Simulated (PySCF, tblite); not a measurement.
**C6H13GeNSi: geometry, infrared bands and NMR shifts**

What infrared bands and NMR shifts should C6H13GeNSi (`[H]/N=C\C=[C]1\C[SiH2]C[CH2][GeH2]1`) show?

Programs: tblite 0.8.0 and PySCF 2.14.0, with density-fitted response routines of our own. Each step states its level of theory. These are calculated values for one molecule in the gas phase, unless marked as measured. Atoms are numbered from 0 throughout.

## (1) The molecule as given

22 atoms, charge 0, multiplicity 1; geometry from: force field or distance geometry start.

Bonds of the start (Å): N0–C1 1.32, C1–C2 1.45, C2–C3 1.35, C3–C4 1.48, C4–Si5 1.87, Si5–C6 1.85, C6–C7 1.51, C7–Ge8 1.91, Ge8–C3 1.90, N0–H9 1.02, C1–H10 1.08, C2–H11 1.07, C4–H12 1.13, C4–H13 1.11, Si5–H14 1.49, Si5–H15 1.45, C6–H16 1.11, C6–H17 1.09, C7–H18 1.14, C7–H19 1.12, Ge8–H20 1.56, Ge8–H21 1.56.

## (2) Relaxing the molecule with GFN2-xTB

What the job is given:

```
{"job": {"kind": "relax", "xc": "GFN2-xTB", "basis": "xTB"}, "charge": 0, "multiplicity": 1}
N      4.079100    -0.946100     0.577900
C      2.786500    -0.938100     0.335500
C      2.168200     0.368000     0.245900
C      0.839100     0.393100    -0.006700
C      0.079700     1.662200    -0.117000
Si    -1.633100     1.330300     0.548400
C     -2.493100     0.285700    -0.717800
C     -1.934100    -1.114500    -0.614300
Ge    -0.082300    -1.255200    -0.182200
H      4.551200    -0.045000     0.680400
H      2.246900    -1.874100     0.235700
H      2.691200     1.298000     0.351100
H      0.020900     2.009900    -1.186300
H      0.545200     2.468900     0.483400
H     -1.399700     0.467100     1.734500
H     -2.366100     2.534500     0.888300
H     -3.560300     0.225300    -0.404100
H     -2.434600     0.667600    -1.733900
H     -2.527500    -1.581900     0.233100
H     -2.233800    -1.707300    -1.510500
H      0.041500    -2.162400     1.083500
H      0.604400    -2.066600    -1.326400
```

Command:

```
$ OMP_NUM_THREADS=1 python probes_run.py task.json out
```

One launch serves the whole session: the jobs run in the order shown.

Output:

```text
step      E/eV     max force
  0    -705.78438    4.736
  1    -706.12728    3.359
  2    -706.28264    1.148
  3    -706.35612    0.646
  4    -706.41662    0.697
  5    -706.44652    0.551
  6    -706.48120    0.537
  7    -706.51806    0.623
  8    -706.54821    0.462
  9    -706.56606    0.237
 10    -706.57653    0.208
 11    -706.58544    0.275
 12    -706.59554    0.303
 13    -706.60629    0.277
 14    -706.61496    0.175
 15    -706.62060    0.166
 16    -706.62518    0.229
 17    -706.63020    0.276
 18    -706.63548    0.223
 19    -706.63995    0.148
 20    -706.64326    0.127
 21    -706.64612    0.111
 22    -706.64921    0.136
 23    -706.65249    0.119
 24    -706.65540    0.114
 25    -706.65780    0.125
 26    -706.66012    0.133
 27    -706.66266    0.108
 28    -706.66497    0.105
 29    -706.66659    0.089
 30    -706.66774    0.076
 31    -706.66889    0.086
 32    -706.67021    0.085
 33    -706.67151    0.103
 34    -706.67257    0.085
 35    -706.67345    0.057
 36    -706.67430    0.065
 37    -706.67514    0.059
 38    -706.67587    0.070
 39    -706.67647    0.059
 40    -706.67703    0.050
 41    -706.67764    0.072
 42    -706.67838    0.080
 43    -706.67924    0.083
 44    -706.68016    0.084
 45    -706.68110    0.070
 46    -706.68210    0.077
 47    -706.68329    0.100
 48    -706.68479    0.115
 49    -706.68669    0.128
 50    -706.68902    0.119
 51    -706.69170    0.178
 52    -706.69447    0.182
 53    -706.69692    0.116
 54    -706.69907    0.122
 55    -706.70117    0.098
 56    -706.70333    0.143
 57    -706.70587    0.163
 58    -706.70837    0.209
 59    -706.71227    0.150
 60    -706.71682    0.147
 61    -706.72191    0.135
 62    -706.72459    0.154
 63    -706.72807    0.137
 64    -706.73134    0.173
 65    -706.73451    0.113
 66    -706.73884    0.110
 67    -706.74099    0.112
 68    -706.74453    0.131
 69    -706.74714    0.099
 70    -706.74959    0.086
 71    -706.75134    0.086
 72    -706.75258    0.061
 73    -706.75286    0.112
 74    -706.75415    0.064
 75    -706.75492    0.044
 76    -706.75621    0.055
 77    -706.75741    0.073
 78    -706.75860    0.081
 79    -706.76007    0.078
 80    -706.76219    0.074
 81    -706.76370    0.071
 82    -706.76465    0.068
 83    -706.76546    0.072
 84    -706.76663    0.091
 85    -706.76861    0.110
 86    -706.77051    0.098
 87    -706.77212    0.082
 88    -706.77349    0.062
 89    -706.77448    0.069
 90    -706.77572    0.067
 91    -706.77697    0.111
 92    -706.77884    0.154
 93    -706.78068    0.149
 94    -706.78247    0.121
 95    -706.78399    0.106
 96    -706.78582    0.097
 97    -706.78833    0.129
 98    -706.79212    0.153
 99    -706.79636    0.131
100    -706.80126    0.157
101    -706.80587    0.159
102    -706.80963    0.423
103    -706.81358    0.122
104    -706.81693    0.127
105    -706.81987    0.193
106    -706.82259    0.128
107    -706.82587    0.142
108    -706.82855    0.118
109    -706.83084    0.099
110    -706.83256    0.124
111    -706.83399    0.112
112    -706.83486    0.055
113    -706.83558    0.057
114    -706.83641    0.068
115    -706.83748    0.070
116    -706.83869    0.067
117    -706.83952    0.066
118    -706.84003    0.043
119    -706.84048    0.041
120    -706.84099    0.043
121    -706.84143    0.043
122    -706.84186    0.040
123    -706.84233    0.041
124    -706.84284    0.036
125    -706.84325    0.030
126    -706.84349    0.028
127    -706.84365    0.025
128    -706.84380    0.028
129    -706.84398    0.027
130    -706.84414    0.024
131    -706.84426    0.027
132    -706.84437    0.030
133    -706.84452    0.032
134    -706.84472    0.030
135    -706.84491    0.025
136    -706.84505    0.024
137    -706.84515    0.026
138    -706.84524    0.022
139    -706.84535    0.025
140    -706.84543    0.023
141    -706.84548    0.018
142    -706.84553    0.016
143    -706.84558    0.019
144    -706.84565    0.019
145    -706.84571    0.016
146    -706.84578    0.018
147    -706.84586    0.020
148    -706.84594    0.023
149    -706.84603    0.022
150    -706.84610    0.021
151    -706.84616    0.019
152    -706.84622    0.017
153    -706.84627    0.015
154    -706.84630    0.010
```

The steps of the relaxation: (not every step is listed)

```
step  energy from step 0 (eV)  largest force (eV/Å)
   0                   0.0000                4.7364
   1                  -0.3429                3.3588
   2                  -0.4983                1.1482
   3                  -0.5717                0.6463
   4                  -0.6322                0.6968
   5                  -0.6621                0.5514
   6                  -0.6968                0.5370
   7                  -0.7337                0.6232
   8                  -0.7638                0.4620
  22                  -0.8648                0.1359
  36                  -0.8899                0.0647
  50                  -0.9046                0.1185
  64                  -0.9470                0.1728
  78                  -0.9742                0.0815
  92                  -0.9945                0.1544
 106                  -1.0382                0.1278
 120                  -1.0566                0.0429
 134                  -1.0603                0.0301
 148                  -1.0616                0.0226
 149                  -1.0616                0.0220
 150                  -1.0617                0.0214
 151                  -1.0618                0.0188
 152                  -1.0618                0.0166
 153                  -1.0619                0.0154
 154                  -1.0619                0.0099
```

Close pairs (by a distance rule), those that changed most:

```
   bond  before (Å)  after (Å)  change (Å)
 C7–Ge8       1.907      1.983      +0.076
 C3–Ge8       1.896      1.965      +0.069
Ge8–H20       1.562      1.504      -0.058
Ge8–H21       1.562      1.510      -0.051
  N0–C1       1.315      1.264      -0.051
 C4–Si5       1.867      1.918      +0.050
 Si5–C6       1.853      1.903      +0.050
 C7–H18       1.135      1.093      -0.043
```

The final coordinates are the input of the step that follows.

## (3) Infrared spectrum with GFN2-xTB

What the job is given:

```
{"job": {"kind": "ir", "xc": "GFN2-xTB", "basis": "xTB"}, "charge": 0, "multiplicity": 1}
N      3.781691    -1.034111     1.467547
C      2.742434    -0.932077     0.755328
C      1.992059     0.264525     0.452152
C      0.902542     0.312649    -0.327012
C      0.161157     1.583023    -0.536265
Si    -1.483001     1.516423     0.448245
C     -2.516791     0.077667    -0.246574
C     -1.790848    -1.266041    -0.190137
Ge    -0.049595    -1.204312    -1.136151
H      4.106164    -0.149099     1.860809
H      2.371767    -1.857746     0.318910
H      2.370102     1.183546     0.896904
H     -0.084723     1.702185    -1.594204
H      0.753703     2.446271    -0.229089
H     -1.179453     1.287202     1.866475
H     -2.195959     2.782716     0.249836
H     -3.461409     0.004045     0.297369
H     -2.777714     0.295265    -1.285362
H     -1.605309    -1.541682     0.850672
H     -2.420190    -2.052288    -0.613174
H      0.646700    -2.537234    -1.118021
H     -0.273739    -0.861539    -2.589893
```

Output:

```text
mode    cm-1     km/mol
  1      41.8      0.38
  2      80.0      0.63
  3     124.1      1.02
  4     144.9      3.73
  5     162.5      1.19
  6     190.0      0.12
  7     211.2      3.55
  8     270.6      2.09
  9     305.6      6.76
 10     341.1      3.14
 11     413.3     25.08
 12     441.2     32.27
 13     451.5     14.49
 14     527.2     57.23
 15     552.1     19.80
 16     571.0      6.93
 17     579.6     43.31
 18     631.2     43.47
 19     633.2      9.31
 20     661.8    182.47
 21     690.4    125.69
 22     719.0    107.51
 23     749.2     40.66
 24     757.6    166.81
 25     782.0    104.23
 26     812.7    207.78
 27     836.7     57.31
 28     841.2    181.25
 29     870.5     38.24
 30    1051.3      7.23
 31    1055.5     32.14
 32    1058.0     14.43
 33    1064.5     32.23
 34    1116.1      1.96
 35    1125.9     55.05
 36    1137.6      6.55
 37    1175.2    178.71
 38    1205.4     50.51
 39    1263.9      0.51
 40    1289.4      5.67
 41    1297.8     34.02
 42    1349.8     42.45
 43    1460.5      6.66
 44    1468.0      1.18
 45    1482.4      1.30
 46    1620.7    166.56
 47    1680.4    249.41
 48    1919.4    300.97
 49    1993.2    483.57
 50    2225.9    283.71
 51    2238.9    374.96
 52    2937.1     45.62
 53    2942.5     16.98
 54    2948.7     57.76
 55    2956.1     53.50
 56    2965.6     39.01
 57    2970.0     32.02
 58    2974.0      1.02
 59    2985.2    155.03
 60    3289.8     35.56
```

The strongest bands and the atoms that carry them (share of the mass-weighted mode):

```
cm⁻¹  km/mol                                  atoms
 662   182.5            H14 31 %, H15 19 %, C6 14 %
 813   207.8  H13 22 %, C4 22 %, H12 21 %, Si5 10 %
 841   181.2                     H21 46 %, H20 38 %
1680   249.4                       C1 56 %, N0 38 %
1919   301.0                     H21 70 %, H20 29 %
1993   483.6                     H20 69 %, H21 29 %
2226   283.7                               H14 97 %
2239   375.0                               H15 97 %
```

## (4) NMR shieldings: PBE0/pcSseg-1

Same as in step 3 but for these lines:

```diff
@@ -1,2 +1,2 @@
-{"job": {"kind": "ir", "xc": "GFN2-xTB", "basis": "xTB"}, "charge": 0, "multiplicity": 1}
+{"job": {"kind": "nmr", "xc": "PBE0", "basis": "pcSseg-1"}, "charge": 0, "multiplicity": 1}
 N      3.781691    -1.034111     1.467547
```

Method: GIAO PBE0/pcSseg-1 NMR shielding, non-relativistic, gas phase.

Output:

```text
coarse grid: 82168 points
cycle   1  E = -2656.5690257419  dE =  3.422e-01  |g| = 9.793e-01  |ddm| = 4.444e+00
cycle   2  E = -2656.4981164877  dE =  7.091e-02  |g| = 1.099e+00  |ddm| = 1.696e+00
cycle   3  E = -2656.6668122018  dE = -1.687e-01  |g| = 2.092e-01  |ddm| = 1.174e+00
cycle   4  E = -2656.6748670230  dE = -8.055e-03  |g| = 9.893e-02  |ddm| = 2.983e-01
cycle   5  E = -2656.6769552792  dE = -2.088e-03  |g| = 1.564e-02  |ddm| = 1.254e-01
cycle   6  E = -2656.6770119966  dE = -5.672e-05  |g| = 6.530e-03  |ddm| = 2.159e-02
cycle   7  E = -2656.6770218615  dE = -9.865e-06  |g| = 1.943e-03  |ddm| = 7.604e-03
final grid: 173040 points
cycle   8  E = -2656.6770322460  dE =  1.710e-06  |g| = 3.344e-03  |ddm| = 6.408e-03
cycle   9  E = -2656.6770255350  dE =  6.711e-06  |g| = 6.127e-03  |ddm| = 8.615e-03
cycle  10  E = -2656.6770350705  dE = -9.536e-06  |g| = 3.534e-04  |ddm| = 5.490e-03
cycle  11  E = -2656.6770351021  dE = -3.155e-08  |g| = 7.732e-05  |ddm| = 4.624e-04
cycle  12  E = -2656.6770351034  dE = -1.320e-09  |g| = 2.389e-05  |ddm| = 1.048e-04
cycle  13  E = -2656.6770351035  dE = -1.137e-10  |g| = 3.774e-06  |ddm| = 2.565e-05
converged SCF energy = -2656.6770351035

GIAO shielding tensors (ppm)
atom      isotropic    diamagn.    paramagn.     s11        s22        s33       span
  0 N      -87.428     319.956    -407.384   -395.298    -97.176    230.190    625.488
  1 C       14.478     253.901    -239.423    -99.696     25.746    117.383    217.078
  2 C       44.047     252.343    -208.296    -44.983     66.941    110.182    155.165
  3 C       24.813     265.880    -241.067    -81.170    -10.147    165.756    246.926
  4 C      154.253     252.405     -98.152    139.899    143.617    179.242     39.343
  5 Si     378.944     879.846    -500.902    337.163    387.875    411.795     74.633
  6 C      175.031     251.438     -76.407    166.146    174.368    184.580     18.434
  7 C      172.182     250.805     -78.623    162.795    172.281    181.469     18.674
  8 Ge    1497.750    2755.764   -1258.014   1451.375   1486.161   1555.713    104.338
  9 H       21.272      33.581     -12.309     11.895     24.923     26.997     15.102
 10 H       23.410      31.377      -7.967     19.806     20.677     29.746      9.940
 11 H       25.367      34.752      -9.386     21.684     24.451     29.965      8.280
 12 H       29.458      31.634      -2.176     25.812     28.596     33.965      8.153
 13 H       29.450      32.201      -2.751     25.090     27.529     35.732     10.641
 14 H       27.696      29.856      -2.160     24.517     25.897     32.674      8.157
 15 H       27.279      29.015      -1.736     23.605     24.845     33.386      9.780
 16 H       30.293      28.477       1.816     24.498     27.753     38.629     14.131
 17 H       30.521      30.515       0.007     26.493     28.729     36.342      9.850
 18 H       30.408      32.058      -1.650     26.310     28.683     36.232      9.922
 19 H       30.098      29.975       0.123     23.797     28.127     38.369     14.572
 20 H       26.991      30.027      -3.036     20.047     21.934     38.992     18.945
 21 H       27.680      30.429      -2.749     21.769     22.727     38.544     16.775
```

Run time: 2 min. Hardware: 1 thread of Arm Neoverse N1, shared host; peak memory 1.1 GiB.

Shifts follow as δ = σ(reference) − σ, with reference shieldings (ppm) from runs at the same level and on the same kind of geometry: 1H TMS 31.72, 13C TMS 186.9, 29Si TMS 349.2, 15N NH3 267.7, 73Ge GeMe4 1331. The references are single molecules in the gas phase, so shifts against H2O, NH3, PH3, H3PO4 or CFCl3 are not on the usual liquid scales and can be off by tens of ppm. Atoms listed in one row are averaged.

```
   atoms                                                  environment  σ (ppm)  δ (ppm)
      C1                                                   C=N carbon     14.5    172.4
      C3                              fully substituted alkene carbon     24.8    162.1
      C2                                                    alkene CH     44.0    142.9
      C4                                 allylic sp3 CH2 bonded to Si    154.3     32.7
      C7                                         sp3 CH2 bonded to Ge    172.2     14.7
      C6                                         sp3 CH2 bonded to Si    175.0     11.9
      H9                                hydrogen on an imine nitrogen    21.27    10.45
     H10                                     hydrogen on a C=N carbon    23.41     8.31
     H11                                     hydrogen on an alkene CH    25.37     6.35
H20, H21  hydrogen on a germanium bonded to 2 C, in a 6-membered ring    27.34     4.38
H14, H15    hydrogen on a silicon bonded to 2 C, in a 6-membered ring    27.49     4.23
H12, H13                  hydrogen on an allylic sp3 CH2 bonded to Si    29.45     2.26
H18, H19                          hydrogen on an sp3 CH2 bonded to Ge    30.25     1.46
H16, H17                          hydrogen on an sp3 CH2 bonded to Si    30.41     1.31
      N0                                               imine nitrogen    -87.4    355.2
     Si5             silicon bonded to 2 C, 2 H, in a 6-membered ring    378.9    -29.8
     Ge8           germanium bonded to 2 C, 2 H, in a 6-membered ring     1498     -167
```

Charges from the same density, by scheme (e):

```
atoms  Mulliken    IAO  Hirshfeld  ESP fit
   N0     -0.36  -0.44      -0.24    -0.80
   C1      0.07   0.04       0.03     0.48
   C2     -0.07  -0.20      -0.07    -0.35
   C3     -0.53  -0.19      -0.06    -0.04
   C4     -0.42  -0.53      -0.16    -0.34
  Si5      0.67   0.76       0.34     0.47
   C6     -0.52  -0.53      -0.16    -0.22
   C7     -0.47  -0.49      -0.15    -0.10
  Ge8      0.50   0.60       0.34     0.17
```

Mayer bond orders: N0–C1 1.98, C1–C2 1.10, C2–C3 1.75, C3–C4 1.04, C4–Si5 0.86, Si5–C6 0.92, C6–C7 1.02, C7–Ge8 0.95, Ge8–C3 0.80.

Ring of atoms C3, C4, Si5, C6, C7, Ge8: NICS(0) -1.9, NICS(1) -1.8, NICS(1)zz 4.9 ppm (means of both faces).

## (5) Summary of results

| quantity | value |
| --- | --- |
| strongest single infrared mode (GFN2-xTB) | 1993 cm⁻¹, 484 km/mol |
| zero-point energy (GFN2-xTB) | 103.8 kcal/mol |
| 13C shifts against TMS (PBE0/pcSseg-1) | 172.4, 162.1, 142.9, 32.7, 14.7, 11.9 ppm |
| 1H shifts against TMS (PBE0/pcSseg-1, means over atoms taken as alike) | 10.45, 8.31, 6.35, 4.38, 4.23, 2.26, 1.46, 1.31 ppm |
| 15N shifts against NH3 (PBE0/pcSseg-1) | 355.2 ppm |
| 29Si shifts against TMS (PBE0/pcSseg-1) | -29.8 ppm |
| 73Ge shifts against GeMe4 (PBE0/pcSseg-1) | -167 ppm |

Relaxing lowered the energy by 1.062 eV in 154 steps; the close pair that moved most is C7–Ge8, from 1.907 to 1.983 Å. All 60 modes are real, so the xTB geometry is a minimum. The strongest single mode, at 1993 cm⁻¹, moves mainly H20. GFN2-xTB is a fitted tight-binding method: band positions and strengths are rough. Its intensities can rank the bands wrongly. At PBE0/pcSseg-1: The widest tensor belongs to N0: span 625 ppm, with a paramagnetic part of -407 ppm. Spin-orbit coupling is left out, which matters for shieldings and couplings at and beside the heavy atoms.
